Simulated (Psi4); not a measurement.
# SnTe (SMILES [Sn][Te]) at MP2/def2-TZVPD (density fitting with def2-universal-jkfit, core potential, density fitting for correlation, sweep point 3)

Aim: the vertical electron affinity of SnTe at MP2/def2-TZVPD (density fitting with def2-universal-jkfit, core potential, density fitting for correlation, sweep point 3), from 2 runs. 

The calculation is run with Psi4 1.11.

2 further runs of the same task are left out: 2 set aside as unsound or not needed.

### Step 1. The molecule

SnTe: 2 atoms, total charge 0, spin state singlet. As SMILES, `[Sn][Te]`. The shape comes from GFN2-xTB, which is rough for such elements, and wasn't checked as a minimum.

Bond lengths: Sn1–Te2 2.537 Å.

### Step 2. The energy at MP2/def2-TZVPD (density fitting with def2-universal-jkfit, core potential, density fitting for correlation, sweep point 3)

The input, snte.in:

```
memory 1.6 GB

molecule {
  Sn     0.00000000     0.00000000     0.00000000
  Te     0.00000000     0.00000000     4.79380054
  units au
  symmetry c1
}

set {
  basis def2-TZVPD
  reference rhf
  puream true
  scf_type df
  num_frozen_docc 8
  df_basis_scf def2-universal-jkfit
}

energy_value, wavefunction = energy("mp2", return_wfn=True)
print_variables()
```

Launch:

```bash
$ psi4 -i snte.in -o snte.out -n 1
```

snte.out:

```text
Psi4 1.11 release

   => Loading Basis Set <=

    Name: DEF2-TZVPD
    Role: ORBITAL
    Keyword: BASIS

    !!!  WARNING: ECP capability is in beta. Please check occupations closely.  !!!

         ---------------------------------------------------------
                                   SCF
                              RHF Reference
                        1 Threads,   1525 MiB Core
         ---------------------------------------------------------

  ==> Geometry <==

    Molecular point group: c1
    Full point group: C_inf_v

    Geometry (in Bohr), charge = 0, multiplicity = 1:

       Center              X                  Y                   Z               Mass
    ------------   -----------------  -----------------  -----------------  -----------------
         SN           0.000000000000     0.000000000000    -2.492888389610   119.902201630000
         TE           0.000000000000     0.000000000000     2.300912150390   129.906222748000

  Running in c1 symmetry.

  Rotational constants: A = ************  B =      0.04201  C =      0.04201 [cm^-1]
  Rotational constants: A = ************  B =   1259.51975  C =   1259.51975 [MHz]
  Nuclear repulsion =  110.142254687968304

  Charge       = 0
  Multiplicity = 1
  Electrons    = 46
  Nalpha       = 23
  Nbeta        = 23

  ==> Algorithm <==

  SCF Algorithm Type is DF.
  DIIS enabled.
  MOM disabled.
  Fractional occupation disabled.
  Guess Type is SAD.
  Energy threshold   = 1.00e-08
  Density threshold  = 1.00e-08
  Integral threshold = 1.00e-12

  ==> Primary Basis <==

  Basis Set: DEF2-TZVPD
    Blend: DEF2-TZVPD
    Number of shells: 37
    Number of basis functions: 115
    Number of Cartesian functions: 135
    Spherical Harmonics?: true
    Max angular momentum: 3

  Core potential: DEF2-TZVPD
    Number of shells: 8
    Number of ECP primitives: 36
    Number of ECP core electrons: 56
    Max angular momentum: 3

   => Loading Basis Set <=

    Name: DEF2-UNIVERSAL-JKFIT
    Role: JKFIT
    Keyword: DF_BASIS_SCF

  ==> Integral Setup <==

  DFHelper Memory: AOs need 0.047 GiB; user supplied 1.118 GiB.
  SCF_SUBTYPE=INCORE selected. In-core MEM_DF algorithm will be used.
  Using in-core AOs.

  ==> MemDFJK: Density-Fitted J/K Matrices <==

    J tasked:                   Yes
    K tasked:                   Yes
    wK tasked:                   No
    Memory [MiB]:              1144
    Algorithm:                 Core
    Schwarz Cutoff:           1E-12
    Mask sparsity (%):       1.0284
    Fitting Condition:        1E-10

   => Auxiliary Basis Set <=

  Basis Set: DEF2-UNIVERSAL-JKFIT
    Blend: DEF2-UNIVERSAL-JKFIT
    Number of shells: 92
    Number of basis functions: 436
    Number of Cartesian functions: 618
    Spherical Harmonics?: true
    Max angular momentum: 5

  Minimum eigenvalue in the overlap matrix is 6.5392495856E-04.
  Reciprocal condition number of the overlap matrix is 1.2968679987E-04.
    Using symmetric orthogonalization.

  ==> Pre-Iterations <==

  SCF Guess: Superposition of Atomic Densities via on-the-fly atomic UHF (no occupation information).

   -------------------------
    Irrep   Nso     Nmo
   -------------------------
     A        115     115
   -------------------------
    Total     115     115
   -------------------------

  ==> Iterations <==

                           Total Energy        Delta E     RMS |[F,P]|

   @DF-RHF iter SAD:  -477.08072944880712   -4.77081e+02   0.00000e+00
   @DF-RHF iter   1:  -479.71356403675816   -2.63283e+00   9.71782e-03 ADIIS/DIIS
   @DF-RHF iter   2:  -479.36051701911219    3.53047e-01   1.11287e-02 ADIIS/DIIS
   @DF-RHF iter   3:  -480.36515170438850   -1.00463e+00   2.23408e-03 ADIIS/DIIS
   @DF-RHF iter   4:  -480.40696428010858   -4.18126e-02   8.82895e-04 ADIIS/DIIS
   @DF-RHF iter   5:  -480.41290061906881   -5.93634e-03   2.38952e-04 ADIIS/DIIS
   @DF-RHF iter   6:  -480.41354920504006   -6.48586e-04   7.17965e-05 DIIS
   @DF-RHF iter   7:  -480.41372728402160   -1.78079e-04   3.06862e-05 DIIS
   @DF-RHF iter   8:  -480.41375127312153   -2.39891e-05   1.25110e-05 DIIS
   @DF-RHF iter   9:  -480.41375861796018   -7.34484e-06   4.28852e-06 DIIS
   @DF-RHF iter  10:  -480.41375936972264   -7.51762e-07   8.56784e-07 DIIS
   @DF-RHF iter  11:  -480.41375939490274   -2.51801e-08   3.96892e-07 DIIS
   @DF-RHF iter  12:  -480.41375940341794   -8.51520e-09   1.92264e-07 DIIS
   @DF-RHF iter  13:  -480.41375940694314   -3.52520e-09   9.79671e-08 DIIS
   @DF-RHF iter  14:  -480.41375940786583   -9.22682e-10   4.41401e-08 DIIS
   @DF-RHF iter  15:  -480.41375940799054   -1.24714e-10   1.34705e-08 DIIS
   @DF-RHF iter  16:  -480.41375940799566   -5.11591e-12   2.94921e-09 DIIS
  Energy and wave function converged.

  ==> Post-Iterations <==

    Orbital Energies [Eh]
    ---------------------

    Doubly Occupied:

       1A     -7.085976     2A     -5.898296     3A     -5.052605
       4A     -5.051586     5A     -5.051586     6A     -4.087312
       7A     -4.087312     8A     -4.079163     9A     -1.909385
      10A     -1.907428    11A     -1.907428    12A     -1.906168
      13A     -1.906168    14A     -1.354624    15A     -1.354624
      16A     -1.345810    17A     -1.345784    18A     -1.345784
      19A     -0.772704    20A     -0.532189    21A     -0.328649
      22A     -0.308390    23A     -0.308390

    Virtual:

      24A     -0.008816    25A     -0.008816    26A      0.051443
      27A      0.058315    28A      0.058315    29A      0.061118
      30A      0.085874    31A      0.109694    32A      0.109694
      33A      0.133552    34A      0.133552    35A      0.152620
      36A      0.181992    37A      0.190658    38A      0.190658
      39A      0.210321    40A      0.210321    41A      0.217613
      42A      0.217613    43A      0.220134    44A      0.314507
      45A      0.345912    46A      0.361824    47A      0.361824
      48A      0.382351    49A      0.382351    50A      0.389310
      51A      0.389310    52A      0.476499    53A      0.508736
      54A      0.508736    55A      0.561420    56A      0.561420
      57A      0.574252    58A      0.594975    59A      0.845861
      60A      0.880229    61A      0.880229    62A      0.892056
      63A      0.892056    64A      0.892723    65A      0.892723
      66A      0.925927    67A      0.948425    68A      0.948425
      69A      1.086649    70A      1.086649    71A      1.151355
      72A      1.151355    73A      1.193096    74A      1.290250
      75A      1.290250    76A      1.291524    77A      1.388230
      78A      1.388230    79A      1.404526    80A      1.404526
      81A      1.424668    82A      1.488127    83A      1.488127
      84A      1.764909    85A      1.764909    86A      1.796514
      87A      1.808894    88A      1.808894    89A      1.926734
      90A      2.527677    91A      2.527677    92A      2.558420
      93A      2.558420    94A      2.663876    95A      2.663876
      96A      2.819374    97A      3.284453    98A      3.284453
      99A      3.304995   100A      3.304995   101A      3.392682
     102A      3.406913   103A      3.406913   104A      3.740996
     105A      4.467235   106A     36.810043   107A     37.362320
     108A     37.362320   109A     37.532720   110A     39.488517
     111A     39.488517   112A     39.616132   113A     41.660331
     114A    105.197636   115A    114.010407

    Final Occupation by Irrep:
              A
    DOCC [    23 ]
    NA   [    23 ]
    NB   [    23 ]

  @DF-RHF Final Energy:  -480.41375940799566

   => Energetics <=

    Nuclear Repulsion Energy =            110.1422546879683040
    One-Electron Energy =               -1063.2573094437798318
    Two-Electron Energy =                 472.7012953478159147
    Total Energy =                       -480.4137594079956557

Computation Completed

Properties will be evaluated at   0.000000,   0.000000,   0.000000 [a0]

Properties computed using the SCF density matrix

 Multipole Moments:

 ------------------------------------------------------------------------------------
     Multipole            Electronic (a.u.)      Nuclear  (a.u.)        Total (a.u.)
 ------------------------------------------------------------------------------------

 L = 1.  Multiply by 2.5417464519 to convert [e a0] to [Debye]
 Dipole X            :         -0.0000003            0.0000000           -0.0000003
 Dipole Y            :         -0.0000001            0.0000000           -0.0000001
 Dipole Z            :         -1.7129312            0.3783470           -1.3345842
 Magnitude           :                                                    1.3345842

 ------------------------------------------------------------------------------------

	total time  =          6 seconds =       0.10 minutes

  //>>>>>>>>>>>>>>>>>>>>>>>>>>>>>>>>>>>//
  //               DFMP2               //
  //<<<<<<<<<<<<<<<<<<<<<<<<<<<<<<<<<<<//

   => Loading Basis Set <=

    Name: (DEF2-TZVPD AUX)
    Role: RIFIT
    Keyword: DF_BASIS_MP2

	 --------------------------------------------------------
	                          DF-MP2
	      2nd-Order Density-Fitted Moller-Plesset Theory
	              RMP2 Wavefunction,   1 Threads

	 --------------------------------------------------------

   => Auxiliary Basis Set <=

  Basis Set: (DEF2-TZVPD AUX)
    Blend: DEF2-TZVPD-RI
    Number of shells: 84
    Number of basis functions: 400
    Number of Cartesian functions: 568
    Spherical Harmonics?: true
    Max angular momentum: 5

	 --------------------------------------------------------
	                 NBF =   115, NAUX =   400
	 --------------------------------------------------------
	   CLASS    FOCC     OCC    AOCC    AVIR     VIR    FVIR
	   PAIRS       8      23      15      92      92       0
	 --------------------------------------------------------

	-----------------------------------------------------------
	 ==================> DF-MP2 Energies <====================
	-----------------------------------------------------------
	 Reference Energy          =    -480.4137594079956557 [Eh]
	 Singles Energy            =      -0.0000000000000000 [Eh]
	 Same-Spin Energy          =      -0.2763532778348454 [Eh]
	 Opposite-Spin Energy      =      -0.4846012170250458 [Eh]
	 Correlation Energy        =      -0.7609544948598912 [Eh]
	 Total Energy              =    -481.1747139028555580 [Eh]
	-----------------------------------------------------------
	 ================> DF-SCS-MP2 Energies <==================
	-----------------------------------------------------------
	 SCS Same-Spin Scale       =       0.3333333333333333 [-]
	 SCS Opposite-Spin Scale   =       1.2000000000000000 [-]
	 SCS Same-Spin Energy      =      -0.0921177592782818 [Eh]
	 SCS Opposite-Spin Energy  =      -0.5815214604300549 [Eh]
	 SCS Correlation Energy    =      -0.6736392197083367 [Eh]
	 SCS Total Energy          =    -481.0873986277039762 [Eh]
	-----------------------------------------------------------

	total time  =          0 seconds =       0.00 minutes

  Variable Map:
  ----------------------------------------------------------------------------
  "CURRENT CORRELATION ENERGY"           =>      -0.760954494860
  "CURRENT ENERGY"                       =>    -481.174713902856
  "CURRENT REFERENCE ENERGY"             =>    -480.413759407996
  "CUSTOM SCS-MP2 CORRELATION ENERGY"    =>      -0.673639219708
  "CUSTOM SCS-MP2 TOTAL ENERGY"          =>    -481.087398627704
  "DD SOLVATION ENERGY"                  =>       0.000000000000
  "HF KINETIC ENERGY"                    =>     185.313166986383
  "HF POTENTIAL ENERGY"                  =>    -665.726926394379
  "HF TOTAL ENERGY"                      =>    -480.413759407996
  "HF VIRIAL RATIO"                      =>       3.592442659206
  "MP2 CORRELATION ENERGY"               =>      -0.760954494860
  "MP2 DOUBLES ENERGY"                   =>      -0.760954494860
  "MP2 OPPOSITE-SPIN CORRELATION ENERGY" =>      -0.484601217025
  "MP2 SAME-SPIN CORRELATION ENERGY"     =>      -0.276353277835
  "MP2 SINGLES ENERGY"                   =>      -0.000000000000
  "MP2 TOTAL ENERGY"                     =>    -481.174713902856
  "NUCLEAR REPULSION ENERGY"             =>     110.142254687968
  "ONE-ELECTRON ENERGY"                  =>   -1063.257309443780
  "PCM POLARIZATION ENERGY"              =>       0.000000000000
  "PE ENERGY"                            =>       0.000000000000
  "SCF ITERATION ENERGY"                 =>    -480.413759407996
  "SCF ITERATIONS"                       =>      16.000000000000
  "SCF TOTAL ENERGY"                     =>    -480.413759407996
  "SCS-MP2 CORRELATION ENERGY"           =>      -0.673639219708
  "SCS-MP2 TOTAL ENERGY"                 =>    -481.087398627704
  "TWO-ELECTRON ENERGY"                  =>     472.701295347816

  Array Variable Map:
  ----------------------------------------------------------------------------
  "CURRENT DIPOLE"                       =>      -0.000000299951 ... -1.334584197114 1 by 3
  "SCF DIPOLE"                           =>      -0.000000299951 ... -1.334584197114 1 by 3
  "SCF TOTAL ENERGIES"                   =>    -477.080729448807 ... -480.413759407996 1 by 17

    Psi4 run time: 0:00:06.59
```

Run time: 8.7 s. Hardware: 1 thread of Intel Xeon Platinum 8175M at 2.50GHz (Skylake/Cascade Lake), shared host; peak memory 0.24 GiB.

(Continued in part 2 of 2.)
